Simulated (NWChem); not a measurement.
# NBrO (nitrosyl bromide): levels of theory compared

Wanted: a comparison of 6 runs (HF/STO-3G, HF/3-21G, HF/6-31G, B3LYP/6-31G*, MP2/6-31G**) of NBrO (nitrosyl bromide). 

Program for the calculation: NWChem 7.3.0.

### Step 1. The structure to begin with

NBrO has 3 atoms, charge 0, and is taken as a singlet. SMILES: `O=NBr`. The coordinates come from a PBE0-D4/def2-TZVP relaxation.

Bond lengths: O1–N2 1.126 Å, N2–Br3 2.117 Å. Angles: O1–N2–Br3 114.9°.

### Step 2. Energy and forces at HF/STO-3G (run 1)

sp.nw

```
start sp
title "nitrosyl bromide"
memory stack 880 mb heap 220 mb global 1100 mb

geometry units angstrom noautosym nocenter noautoz
  O        0.941780      -0.646800       0.448530
  N       -0.044940      -0.636480      -0.092930
  Br      -0.896840       1.283280      -0.355590
end

basis spherical bse
  * library STO-3G
end

scf
  thresh 1e-08
  maxiter 80
end

task scf gradient
```

On the command line:

```
$ nwchem sp.nw > sp.out
```

Standard output:

```text
[...]
  functions       =    28
[...]
  wavefunction    = RHF
[...]
         Total SCF energy =  -2672.142570862854
      One-electron energy =  -4018.096704727717
      Two-electron energy =   1205.158338146306
 Nuclear repulsion energy =    140.795795718556
        Time for solution =      1.0s
[...]
                         RHF ENERGY GRADIENTS
    atom               coordinates                        gradient
                 x          y          z           x          y          z
   1 O       1.779706  -1.222275   0.847599   -0.186101  -0.005676  -0.102940
   2 N      -0.084924  -1.202773  -0.175612    0.206063  -0.030478   0.110041
   3 Br     -1.694782   2.425048  -0.671968   -0.019962   0.036154  -0.007101
[...]
```

Wall time 1.8 s (1 thread of AMD EPYC 9R45 (Zen 5), shared host); peak memory 0.099 GiB.

### Step 3. Energy and gradient at HF/3-21G (run 2)

sp.nw

```
start sp
title "BrNO"
memory total 2200 mb
geometry units au noautosym nocenter noautoz
  O      1.77970627    -1.22227486     0.84759886
  N     -0.08492429    -1.20277288    -0.17561225
  Br    -1.69478198     2.42504774    -0.67196771
end
basis spherical bse
  * library 3-21G
end
scf
  thresh 1e-08
  maxiter 80
  noprint "final vectors analysis"
end
task scf gradient
```

On the command line:

```
$ nwchem sp.nw > sp.out
```

Standard output:

```text
[...]
  functions       =    40
[...]
  wavefunction    = RHF
[...]
         Total SCF energy =  -2688.505659167413
      One-electron energy =  -4026.192853866440
      Two-electron energy =   1196.891409088716
 Nuclear repulsion energy =    140.795785610312
        Time for solution =      1.1s
[...]
                         RHF ENERGY GRADIENTS
    atom               coordinates                        gradient
                 x          y          z           x          y          z
   1 O       1.779706  -1.222275   0.847599   -0.030165  -0.002332  -0.016837
   2 N      -0.084924  -1.202773  -0.175612    0.032887  -0.000735   0.018005
   3 Br     -1.694782   2.425048  -0.671968   -0.002722   0.003067  -0.001168
[...]
```

It took 1.9 s on 1 thread of AMD EPYC 9R45 (Zen 5), shared host; peak memory 0.1 GiB.

Runs 3 to 4 aren't shown in full; the table further down has their settings and results.

### Step 4. Energy and forces at B3LYP/6-31G(d) (Cartesian functions) (run 5)

brno.nw

```
start brno
memory stack 880 mb heap 220 mb global 1100 mb

geometry units angstrom noautosym nocenter noautoz
   O      0.941780    -0.646800     0.448530
   N     -0.044940    -0.636480    -0.092930
   Br    -0.896840     1.283280    -0.355590
end

basis
   * library 6-31G*
end

dft
   xc b3lyp
   grid xfine
   convergence energy 1e-08
   iterations 100
   mulliken
end

task dft gradient
```

On the command line:

```
$ nwchem brno.nw > brno.out
```

Standard output:

```text
[...]
          Wavefunction type:  closed shell.
          No. of atoms     :     3
          No. of electrons :    50
[...]
          Charge           :     0
          Spin multiplicity:     1
[...]
          AO basis - number of functions:    65
[...]
              XC Information
              --------------
                         B3LYP Method XC Potential
                     Hartree-Fock (Exact) Exchange  0.200
                        Slater Exchange Functional  0.800 local
                    Becke 1988 Exchange Functional  0.720 non-local
              Lee-Yang-Parr Correlation Functional  0.810
                  VWN I RPA Correlation Functional  0.190 local
[...]
 d= 0,ls=0.0,diis     1  -2703.6123281996 -2.84D+03  5.28D-02  2.43D+00     0.8
[...]
 d= 0,ls=0.5,diis    34  -2703.7780375463 -7.61D-09  1.65D-06  2.58D-08    18.4
         Total DFT energy =    -2703.778037550811
      One electron energy =    -4038.721864910524
           Coulomb energy =     1300.766847681373
    Exchange-Corr. energy =     -106.618816040216
 Nuclear repulsion energy =      140.795795718556
[...]
      Total Density - Mulliken Population Analysis
     ---------------------------------------------
    Atom       Charge   Shell Charges
 -----------   ------   -------------------------------------------------------
    1 O    8     8.03   1.99  0.96  2.83  0.95  1.27  0.03
    2 N    7     6.84   1.99  0.94  2.11  0.93  0.83  0.04
    3 Br  35    35.13   2.00  1.99  6.00  1.93  5.99  1.64  3.74  0.36  1.40  7.02  2.95  0.12
[...]
  wavefunction    = closed shell
                         DFT ENERGY GRADIENTS
    atom               coordinates                        gradient
                 x          y          z           x          y          z
   1 O       1.779706  -1.222275   0.847599   -0.040148   0.001528  -0.021912
   2 N      -0.084924  -1.202773  -0.175612    0.035407   0.007875   0.020313
   3 Br     -1.694782   2.425048  -0.671968    0.004741  -0.009403   0.001599
[...]
```

Wall time 22 s (1 thread of AMD EPYC 9R45 (Zen 5), shared host); peak memory 0.12 GiB.

### Step 5. Energy and gradient at MP2/6-31G(d,p) (spherical functions) (run 6)

brno.nw

```
start brno
memory stack 880 mb heap 220 mb global 1100 mb

geometry units angstroms noautosym nocenter noautoz
 O      0.941780    -0.646800     0.448530
 N     -0.044940    -0.636480    -0.092930
 Br    -0.896840     1.283280    -0.355590
end

basis spherical bse
 * library 6-31G**
end

scf
 thresh 1e-08
 maxiter 80
 print low
end

mp2
 freeze core 11
 tight
end

task mp2 gradient
```

On the command line:

```
$ nwchem brno.nw > brno.out
```

Standard output:

```text
[...]
  functions       =    60
[...]
  wavefunction    = RHF
[...]
         Total SCF energy =  -2701.303943826128
      One-electron energy =  -4038.685000558284
      Two-electron energy =   1196.585261013601
 Nuclear repulsion energy =    140.795795718556
        Time for solution =      6.9s
[...]
          Total MP2 energy         -2701.909225504958
[...]
                         mp2 ENERGY GRADIENTS
    atom               coordinates                        gradient
                 x          y          z           x          y          z
   1 O       1.779706  -1.222275   0.847599   -0.064911   0.001834  -0.035496
   2 N      -0.084924  -1.202773  -0.175612    0.056573   0.015617   0.032782
   3 Br     -1.694782   2.425048  -0.671968    0.008338  -0.017451   0.002714
[...]
```

Wall time 18 s (1 thread of AMD EPYC 9R45 (Zen 5), shared host); peak memory 0.15 GiB.

### Step 6. Overview of the runs

| run | level | iteration cap | module | energy (Eh) | dipole moment (D) | largest force (eV/Å) | wall time |
| --- | --- | --- | --- | --- | --- | --- | --- |
| 1 | HF/STO-3G | 80 | scf | -2672.142571 | 1.68 | 12.114 | 1.8 s |
| 2 | HF/3-21G | 80 | scf | -2688.505659 | 1.55 | 1.928 | 1.9 s |
| 3 | HF/6-31G | 80 | scf | -2701.171318 | 1.59 | 1.288 | 7.2 s |
| 4 | B3LYP/6-31G* (spherical functions) | 100 | dft | -2703.766553 | 1.98 | 2.295 | 21 s |
| 5 | B3LYP/6-31G* (Cartesian functions) | 100 | dft | -2703.778038 | 1.98 | 2.353 | 22 s |
| 6 | MP2/6-31G** (spherical functions) | 80 | mp2 | -2701.909226 | 2.74 | 3.805 | 18 s |

### Step 7. What came out

```
                                                      quantity           value
                                           run 6: total energy  -2701.90923 Eh
run 6: dipole moment (of the density that the program reports)          2.74 D
           run 6: correlation energy (11 core orbitals frozen)      -605.3 mEh
                               run 6: largest force on an atom      3.805 eV/Å
```

**Reading.** The dipole moment (its size) runs from 1.55 D (HF/3-21G) to 2.74 D (MP2/6-31G**). The two ends differ in method and basis. Over runs 1, 3, 5 the HOMO–LUMO gap runs from 3.95 eV (B3LYP/6-31G*) to 12.71 eV (HF/STO-3G). In run 1 the basis is minimal, so the values are rough. All runs together took 72 s, the longest 22 s.
